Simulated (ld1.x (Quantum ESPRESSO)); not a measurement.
**An RRKJ potential for Ge, from input to tests**

Aim: build the potential from the settings below, then test how well it stands in for the atom: other configurations, scattering, ghost states and the plane-wave cutoff that it needs.

The numbers are computed with ld1.x (Quantum ESPRESSO) 7.5 (PBE, scalar-relativistic, spin-unpolarised reference atom).

## Step 1: The atom and the settings

Typed settings, in words:

| Property | Result |
| --- | --- |
| element | germanium (Ge, Z = 32) |
| type | norm-conserving RRKJ (Kleinman–Bylander form) |
| frozen core | [Ar] |
| valence charge | 14 |
| reference configuration | 3d10 4s1 4p3 |
| partial waves | 4p (bound): rc 1.95 bohr; 3d (bound): rc 1.10 bohr; 4s (bound): rc 1.70 bohr |
| local potential | the s channel |
| core correction | a·sin(br)/r model core inside 0.90 bohr |

The outer shells as boxes (Hund's rule for the drawing; the calculation is spin-unpolarised):

```
[Ar] core
3d [↑↓][↑↓][↑↓][↑↓][↑↓]
4s [↑ ]
4p [↑ ][↑ ][↑ ]
```

## Step 2: Generating the potential

File Ge.in:

```
 &input
   title='Ge', zed=32., rel=1, dft='PBE', iswitch=3,
   config='[Ar] 3d10 4s1 4p3',
   nld=3, rlderiv=2.15, eminld=-4.0, emaxld=5.0, deld=0.02
 /
 &inputp
   pseudotype=2, tm=.false., lloc=0,
   nlcc=.true., rcore=0.90,
   file_pseudopw='Ge.UPF', file_wfcaegen='ae.wfc', file_wfcncgen='nc.wfc', file_beta='beta', file_chi='chi'
 /
3
4P  2  1   3.00   0.00  1.95  1.95  0.0
3D  3  2  10.00   0.00  1.10  1.10  0.0
4S  1  0   1.00   0.00  1.70  1.70  0.0
 &test
   configts(1)='3d10 4s1 4p3'
 /
```

Launch:

```sh
$ ld1.x < Ge.in > Ge.out
```

The output, Ge.out (without the banner and most projector matrices):

```text
     Program LD1 v.7.5
     --------------------------- All-electron run ----------------------------

     Ge
     scalar relativistic calculation

     atomic number is 32.00
     dft =PBE   lsd =0 sic =0 latt =0  beta=0.20 tr2=1.0E-14
     Exchange-correlation= PBE
                           (   1   4   3   4   0   0   0)
     mesh =1207 r(mesh) = 100.41023 a.u. xmin = -7.00 dx = 0.01250
     1 Ry =  13.60569312 eV, c = 137.03599908

     n l     nl                  e(Ry)          e(Ha)          e(eV)
     1 0     1S 1( 2.00)      -805.7647      -402.8823    -10962.9868
     2 0     2S 1( 2.00)      -100.9528       -50.4764     -1373.5327
     2 1     2P 1( 6.00)       -88.2315       -44.1157     -1200.4503
     3 0     3S 1( 2.00)       -12.5157        -6.2578      -170.2842
     3 1     3P 1( 6.00)        -8.6294        -4.3147      -117.4087
     3 2     3D 1(10.00)        -2.2821        -1.1410       -31.0495
     4 0     4S 1( 1.00)        -0.9325        -0.4662       -12.6867
     4 1     4P 1( 3.00)        -0.3369        -0.1684        -4.5831

     final scf error:  7.4E-15 reached in  35 iterations

     Etot =   -4197.084042 Ry,   -2098.542021 Ha,  -57104.237489 eV

     Ekin =    4273.083513 Ry,    2136.541757 Ha,   58138.262967 eV
     Encl =  -10111.719486 Ry,   -5055.859743 Ha, -137576.952274 eV
     Eh   =    1800.433334 Ry,     900.216667 Ha,   24496.143427 eV
     Exc  =    -158.881403 Ry,     -79.440701 Ha,   -2161.691609 eV

     normalization and overlap integrals

     s(1S/1S) =  1.000000  <r> =   0.0470  <r2> =    0.0030  r(max) =   0.0309
     s(2S/2S) =  1.000000  <r> =   0.2100  <r2> =    0.0520  r(max) =   0.1754
     s(2P/2P) =  1.000000  <r> =   0.1837  <r2> =    0.0414  r(max) =   0.1418
     s(3S/3S) =  1.000000  <r> =   0.6242  <r2> =    0.4494  r(max) =   0.5402
     s(3P/3P) =  1.000000  <r> =   0.6469  <r2> =    0.4926  r(max) =   0.5402
     s(3D/3D) =  1.000000  <r> =   0.7341  <r2> =    0.6907  r(max) =   0.5012
     s(4S/4S) =  1.000000  <r> =   2.0845  <r2> =    5.0180  r(max) =   1.7277
     s(4P/4P) =  1.000000  <r> =   2.7865  <r2> =    9.2245  r(max) =   2.1636

     ------------------------ End of All-electron run ------------------------

     --------------------- Generating NC pseudopotential ---------------------

      Generating local pot.: lloc=0, matching radius rcloc =   1.7000

      Computing core charge for nlcc:

       r > 0.90 : true rho core
       r < 0.90 : rho core = a sin(br)/r    a=  12.60  b=   2.91

      Integrated core pseudo-charge :   5.29

      Wfc   4P  rcut= 1.933  Estimated cut-off energy=       46.07 Ry
      This function has    0 nodes for 0 < r <    1.933

      Wfc   3D  rcut= 1.088  Estimated cut-off energy=      199.05 Ry
      This function has    0 nodes for 0 < r <    1.088

     ------------------- End of pseudopotential generation -------------------

     [... the all-electron block is printed once more ...]


     Computing logarithmic derivative in   2.15014
     Computing logarithmic derivative in   2.15014
     Computing the partial wave expansion
       no projector for channel:   0
     R is outside the sphere for l=    1 j= 0.00
     R is outside the sphere for l=    2 j= 0.00

     ---------------------- Testing the pseudopotential ----------------------

     Ge
     scalar relativistic calculation

     atomic number is 32.00   valence charge is 14.00
     dft =PBE   lsd =0 sic =0 latt =0  beta=0.20 tr2=1.0E-14
     mesh =1207 r(mesh) = 100.41023 xmin = -7.00 dx = 0.01250

     n l     nl             e AE (Ry)        e PS (Ry)    De AE-PS (Ry)
     3 2     3D   1(10.00)       -2.28210       -2.28210        0.00000
     1 0     4S   1( 1.00)       -0.93246       -0.93246        0.00000
     2 1     4P   1( 3.00)       -0.33685       -0.33685        0.00000

     eps = 7.0E-16  iter = 12

     Etot =   -4197.084042 Ry,   -2098.542021 Ha,  -57104.237489 eV
     Etotps =  -189.967091 Ry,     -94.983546 Ha,   -2584.633950 eV

     Ekin =     221.503990 Ry,     110.751995 Ha,    3013.715307 eV
     Encl =    -267.607469 Ry,    -133.803734 Ha,   -3640.985101 eV
     Ehrt =     160.454326 Ry,      80.227163 Ha,    2183.092313 eV
     Ecxc =     -37.395442 Ry,     -18.697721 Ha,    -508.790907 eV
     (Ecc =      -9.084416 Ry,      -4.542208 Ha,    -123.599780 eV)
     Epseu=    -266.922496 Ry,    -133.461248 Ha,   -3631.665563 eV

     ---------------------- End of pseudopotential test ----------------------
```

Run time: 1.9 s. Hardware: 1 thread of Neoverse-V2, shared host. (Generation and the later configuration tests together.)

Partial waves on a coarse radial grid (AE all-electron, PS pseudo):

| r (bohr) | 4s AE | 4s PS |
| --- | --- | --- |
| 0.098 | 0.1534 | 0.0198 |
| 0.195 | 0.1479 | 0.0406 |
| 0.292 | -0.1204 | 0.0639 |
| 0.390 | -0.3119 | 0.0915 |
| 0.488 | -0.3509 | 0.1246 |
| 0.585 | -0.2759 | 0.1645 |
| 0.682 | -0.1393 | 0.2128 |
| 0.780 | 0.0216 | 0.2709 |
| 0.878 | 0.1810 | 0.3380 |
| 0.975 | 0.3241 | 0.4114 |
| 1.072 | 0.4467 | 0.4879 |
| 1.170 | 0.5478 | 0.5632 |
| 1.268 | 0.6266 | 0.6306 |
| 1.365 | 0.6847 | 0.6851 |
| 1.463 | 0.7255 | 0.7254 |
| 1.560 | 0.7508 | 0.7508 |
| 1.658 | 0.7635 | 0.7635 |
| 1.755 | 0.7654 | 0.7654 |
| 1.852 | 0.7588 | 0.7588 |
| 1.950 | 0.7450 | 0.7450 |
| 2.047 | 0.7258 | 0.7258 |
| 2.145 | 0.7022 | 0.7022 |
| 2.242 | 0.6756 | 0.6756 |
| 2.340 | 0.6465 | 0.6465 |
| 2.438 | 0.6159 | 0.6159 |
| 2.535 | 0.5848 | 0.5848 |

## Step 3: Transferability test

File Ge.test.in:

```
 &input
   title='Ge', zed=32., rel=1, dft='PBE', iswitch=2,
   config='[Ar] 3d10 4s1 4p3'
 /
 &test
   file_pseudo='Ge.UPF', nconf=8,
   configts(1)='3d10 4s1 4p3',
   configts(2)='3d10 4s2 4p2',
   configts(3)='3d10 4s2 4p1',
   configts(4)='3d10 4s2 4p0',
   configts(5)='3d10 4s0 4p0',
   configts(6)='3d10 4s2 4p1.5',
   configts(7)='3d10 4s0 4p4',
   configts(8)='3d10 4s2 4p2.3'
 /
```

Launch:

```sh
$ ld1.x < Ge.test.in > Ge.test.out
```

Ge.test.out, the pseudopotential blocks, each with the warnings that came before it:

```text
     Warning: n=3, l=2 expected 0 nodes, found 1
     ---------------------- Testing the pseudopotential ----------------------

     Ge
     scalar relativistic calculation

     atomic number is 32.00   valence charge is 14.00
     dft =PBE   lsd =0 sic =0 latt =0  beta=0.20 tr2=1.0E-14
     mesh =1207 r(mesh) = 100.41023 xmin = -7.00 dx = 0.01250

     n l     nl             e AE (Ry)        e PS (Ry)    De AE-PS (Ry)
     3 2     3D   1(10.00)       -2.28210       -2.28210        0.00000
     1 0     4S   1( 1.00)       -0.93246       -0.93246        0.00001
     2 1     4P   1( 3.00)       -0.33685       -0.33685        0.00000

     eps = 5.2E-15  iter = 22

     Etot =   -4197.084042 Ry,   -2098.542021 Ha,  -57104.237489 eV
     Etotps =  -189.967093 Ry,     -94.983546 Ha,   -2584.633967 eV

     Ekin =     221.503987 Ry,     110.751994 Ha,    3013.715277 eV
     Encl =    -267.607469 Ry,    -133.803735 Ha,   -3640.985101 eV
     Ehrt =     160.454325 Ry,      80.227163 Ha,    2183.092308 eV
     Ecxc =     -37.395442 Ry,     -18.697721 Ha,    -508.790906 eV
     (Ecc =      -9.084416 Ry,      -4.542208 Ha,    -123.599780 eV)
     Epseu=    -266.922494 Ry,    -133.461247 Ha,   -3631.665544 eV

     ---------------------- End of pseudopotential test ----------------------

     ---------------------- Testing the pseudopotential ----------------------

     Ge
     [...]
     n l     nl             e AE (Ry)        e PS (Ry)    De AE-PS (Ry)
     3 2     3D   1(10.00)       -2.15431       -2.15026       -0.00405
     1 0     4S   1( 2.00)       -0.86222       -0.86186       -0.00036
     2 1     4P   1( 2.00)       -0.28630       -0.28643        0.00013

     eps = 4.1E-15  iter = 22

     Etot =   -4197.669992 Ry,   -2098.834996 Ha,  -57112.209742 eV
     Etotps =  -190.552832 Ry,     -95.276416 Ha,   -2592.603352 eV
     dEtot_ae =      -0.585950 Ry
     dEtot_ps =      -0.585739 Ry,   Delta E=      -0.000211 Ry

     [...]
     ---------------------- End of pseudopotential test ----------------------

     ---------------------- Testing the pseudopotential ----------------------

     Ge
     [...]
     n l     nl             e AE (Ry)        e PS (Ry)    De AE-PS (Ry)
     3 2     3D   1(10.00)       -2.81637       -2.80718       -0.00918  !
     1 0     4S   1( 2.00)       -1.45956       -1.45903       -0.00053
     2 1     4P   1( 1.00)       -0.82628       -0.82647        0.00019

     eps = 4.0E-15  iter = 15

     Etot =   -4197.122869 Ry,   -2098.561434 Ha,  -57104.765750 eV
     Etotps =  -190.005470 Ry,     -95.002735 Ha,   -2585.156123 eV
     dEtot_ae =      -0.038826 Ry
     dEtot_ps =      -0.038378 Ry,   Delta E=      -0.000449 Ry

     [...]
     ---------------------- End of pseudopotential test ----------------------

     ---------------------- Testing the pseudopotential ----------------------

     Ge
     [...]
     n l     nl             e AE (Ry)        e PS (Ry)    De AE-PS (Ry)
     3 2     3D   1(10.00)       -3.61570       -3.59682       -0.01888  !
     1 0     4S   1( 2.00)       -2.14976       -2.14895       -0.00082
     2 1     4P   1( 0.00)       -1.45571       -1.45587        0.00016

     eps = 9.2E-16  iter = 14

     Etot =   -4195.988126 Ry,   -2097.994063 Ha,  -57089.326796 eV
     Etotps =  -188.870386 Ry,     -94.435193 Ha,   -2569.712513 eV
     dEtot_ae =       1.095916 Ry
     dEtot_ps =       1.096707 Ry,   Delta E=      -0.000791 Ry

     [...]
     ---------------------- End of pseudopotential test ----------------------

     ---------------------- Testing the pseudopotential ----------------------

     Ge
     [...]
     n l     nl             e AE (Ry)        e PS (Ry)    De AE-PS (Ry)
     3 2     3D   1(10.00)       -5.73553       -5.70967       -0.02585  !
     1 0     4S   1( 0.00)       -3.84393       -3.84806        0.00413
     2 1     4P   1( 0.00)       -3.00875       -3.00993        0.00118

     eps = 2.2E-15  iter = 12

     Etot =   -4190.024885 Ry,   -2095.012443 Ha,  -57008.192764 eV
     Etotps =  -182.905141 Ry,     -91.452570 Ha,   -2488.551216 eV
     dEtot_ae =       7.059157 Ry
     dEtot_ps =       7.061952 Ry,   Delta E=      -0.002795 Ry

     [...]
     ---------------------- End of pseudopotential test ----------------------

     ---------------------- Testing the pseudopotential ----------------------

     Ge
     [...]
     n l     nl             e AE (Ry)        e PS (Ry)    De AE-PS (Ry)
     3 2     3D   1(10.00)       -2.46527       -2.45919       -0.00608  !
     1 0     4S   1( 2.00)       -1.14653       -1.14610       -0.00043
     2 1     4P   1( 1.50)       -0.54268       -0.54284        0.00017

     eps = 3.8E-15  iter = 18

     Etot =   -4197.464058 Ry,   -2098.732029 Ha,  -57109.407861 eV
     Etotps =  -190.346792 Ry,     -95.173396 Ha,   -2589.800034 eV
     dEtot_ae =      -0.380015 Ry
     dEtot_ps =      -0.379699 Ry,   Delta E=      -0.000316 Ry

     [...]
     ---------------------- End of pseudopotential test ----------------------

     ---------------------- Testing the pseudopotential ----------------------

     Ge
     [...]
     n l     nl             e AE (Ry)        e PS (Ry)    De AE-PS (Ry)
     3 2     3D   1(10.00)       -2.40106       -2.40668        0.00561  !
     1 0     4S   1( 0.00)       -0.99555       -0.99624        0.00069
     2 1     4P   1( 4.00)       -0.38263       -0.38260       -0.00003

     eps = 7.7E-15  iter = 21

     Etot =   -4196.479660 Ry,   -2098.239830 Ha,  -57096.014458 eV
     Etotps =  -189.362328 Ry,     -94.681164 Ha,   -2576.405724 eV
     dEtot_ae =       0.604382 Ry
     dEtot_ps =       0.604765 Ry,   Delta E=      -0.000383 Ry

     [...]
     ---------------------- End of pseudopotential test ----------------------

     ---------------------- Testing the pseudopotential ----------------------

     Ge
     [...]
     n l     nl             e AE (Ry)        e PS (Ry)    De AE-PS (Ry)
     3 2     3D   1(10.00)       -1.99138       -1.98804       -0.00334
     1 0     4S   1( 2.00)       -0.70960       -0.70925       -0.00034
     2 1     4P   1( 2.30)       -0.14906       -0.14916        0.00010

     eps = 9.2E-15  iter = 26

     Etot =   -4197.734933 Ry,   -2098.867466 Ha,  -57113.093307 eV
     Etotps =  -190.617813 Ry,     -95.308906 Ha,   -2593.487461 eV
     dEtot_ae =      -0.650891 Ry
     dEtot_ps =      -0.650720 Ry,   Delta E=      -0.000171 Ry

     [...]
     ---------------------- End of pseudopotential test ----------------------
```

Excitation and ionisation energies from 3d10 4s1 4p3, with the error of the potential. The frozen-core shift comes from a second all-electron run, not shown, with the core orbitals held at their reference shape; it is that run's ΔE less the relaxed one.

```csv
valence configuration,charge,ΔE all-electron (eV),error AE − PS (meV),frozen-core shift (meV)
3d10 4s2 4p2,0,-7.972,-2.9,-0.2
3d10 4s2 4p1,+1,-0.528,-6.1,+0.5
3d10 4s2 4p0,+2,14.911,-11,+2.1
3d10 4s0 4p0,+4,96.045,-38,+25
3d10 4s2 4p1.5,+0.5,-5.170,-4.3,+0.1
3d10 4s0 4p4,0,8.223,-5.2,+0.8
3d10 4s2 4p2.3,-0.3,-8.856,-2.3,-0.2
```

## Step 4: Scattering by logarithmic derivatives

Taken from the files of the generation run. The phase is arctan(r·u′/u) with u = r·R, unwrapped, with energies in Ry. A pole is an energy at which the radial function vanishes at the test radius. The pseudo phase is shifted by a multiple of π to meet the all-electron one at the reference energy. Levels narrower than the energy grid can be missing from the poles. The last column is the largest difference on the grid between −1 and +1 Ry.

```tsv
channel	radius (bohr)	reference (Ry)	poles AE	poles PS	window around the reference with phases within 0.05 rad (Ry)	largest difference near zero (rad)
s	2.15	-0.93	1.21	1.16	below 3.7	0.004
p	2.15	-0.34	2.63	2.64	the whole range	0.000
d	2.15	-2.28	-2.21	-2.21	below 0.1	0.140
```

Phases (rad) along the scan:

| E (Ry) | d AE | d PS | s AE | s PS |
| --- | --- | --- | --- | --- |
| -4.00 | 1.333 | 1.335 | 1.263 | 1.262 |
| -3.52 | 1.313 | 1.315 | 1.225 | 1.223 |
| -3.04 | 1.279 | 1.282 | 1.168 | 1.167 |
| -2.56 | 1.162 | 1.168 | 1.078 | 1.076 |
| -2.08 | -1.722 | -1.719 | 0.909 | 0.907 |
| -1.60 | -1.835 | -1.828 | 0.523 | 0.521 |
| -1.12 | -1.889 | -1.877 | -0.327 | -0.327 |
| -0.64 | -1.945 | -1.926 | -1.018 | -1.019 |
| -0.16 | -2.021 | -1.986 | -1.303 | -1.305 |
| 0.32 | -2.138 | -2.072 | -1.440 | -1.443 |
| 0.80 | -2.346 | -2.206 | -1.522 | -1.526 |
| 1.28 | -2.766 | -2.438 | -1.578 | -1.585 |
| 1.76 | -3.474 | -2.866 | -1.623 | -1.632 |
| 2.24 | -4.041 | -3.485 | -1.662 | -1.675 |
| 2.72 | -4.325 | -3.975 | -1.700 | -1.718 |
| 3.20 | -4.474 | -4.246 | -1.739 | -1.768 |
| 3.68 | -4.566 | -4.398 | -1.785 | -1.831 |
| 4.16 | -4.628 | -4.492 | -1.842 | -1.925 |
| 4.64 | -4.675 | -4.557 | -1.921 | -2.086 |

## Step 5: Plane-wave convergence, by spherical Bessel functions

This step uses the generator's waves and projectors in a separate script. Basis: spherical Bessel functions vanishing at 20 bohr, q² up to the cutoff; potential fixed at the reference.

All-electron valence levels (Ry): 4p -0.3368, 3d -2.2821, 4s -0.9325. The lowest levels of each channel (Ry) by cutoff; the last column sums, over occupied levels, occupation times the distance from the level at 400 Ry. A positive value at high cutoff is not a bound level.

| cutoff (Ry) | p #1 | d #1 | s #1 | f #1 | Σ f·Δε (mRy) |
| --- | --- | --- | --- | --- | --- |
| 8 | -0.3131 | 0.0518 | -0.8767 | 0.1092 | 23466.1 |
| 21 | -0.3332 | 0.0516 | -0.9267 | 0.1092 | 23354.3 |
| 50 | -0.3368 | 0.0493 | -0.9323 | 0.1092 | 23314.8 |
| 90 | -0.3369 | -1.7171 | -0.9325 | 0.1092 | 5649.8 |
| 180 | -0.3369 | -2.2811 | -0.9325 | 0.1092 | 10.5 |
| 200 | -0.3369 | -2.2817 | -0.9325 | 0.1092 | 4.5 |
| 260 | -0.3369 | -2.2820 | -0.9325 | 0.1092 | 1.0 |
| 350 | -0.3369 | -2.2821 | -0.9325 | 0.1092 | 0.1 |
| 400 | -0.3369 | -2.2821 | -0.9325 | 0.1092 | 0.0 |

The sum stays within 10 mRy from 200 Ry and within 1 mRy from 260 Ry. The sum leaves out empty levels, which can need more. Ghost test: no level below the all-electron spectrum of its channel (p, d, s, f tested).

## Step 6: Results

| quantity | value |
| --- | --- |
| cutoffs for 10 and 1 mRy, occupied levels | 200 Ry and 260 Ry |
| bound ghosts | none found |
| largest test error (AE − PS) | -38 meV, for 3d10 4s0 4p0 |
| largest phase difference near zero energy, channels read | 0.140 rad |

**Reading.** The worst unpolarised test, 3d10 4s0 4p0, is off by 38 meV on 96.0 eV; by total energies transferability rates as fair. By its cutoff, 200 Ry for the looser tolerance, it is very hard. The slowest occupied level is 3d: taken alone it needs 200 Ry to come within 1 mRy, against 40 Ry for 4s. No bound ghost shows below the valence levels. Of the channels read, d scatters worst near zero energy, by up to 0.14 rad. All of this concerns the isolated atom, not yet a solid.
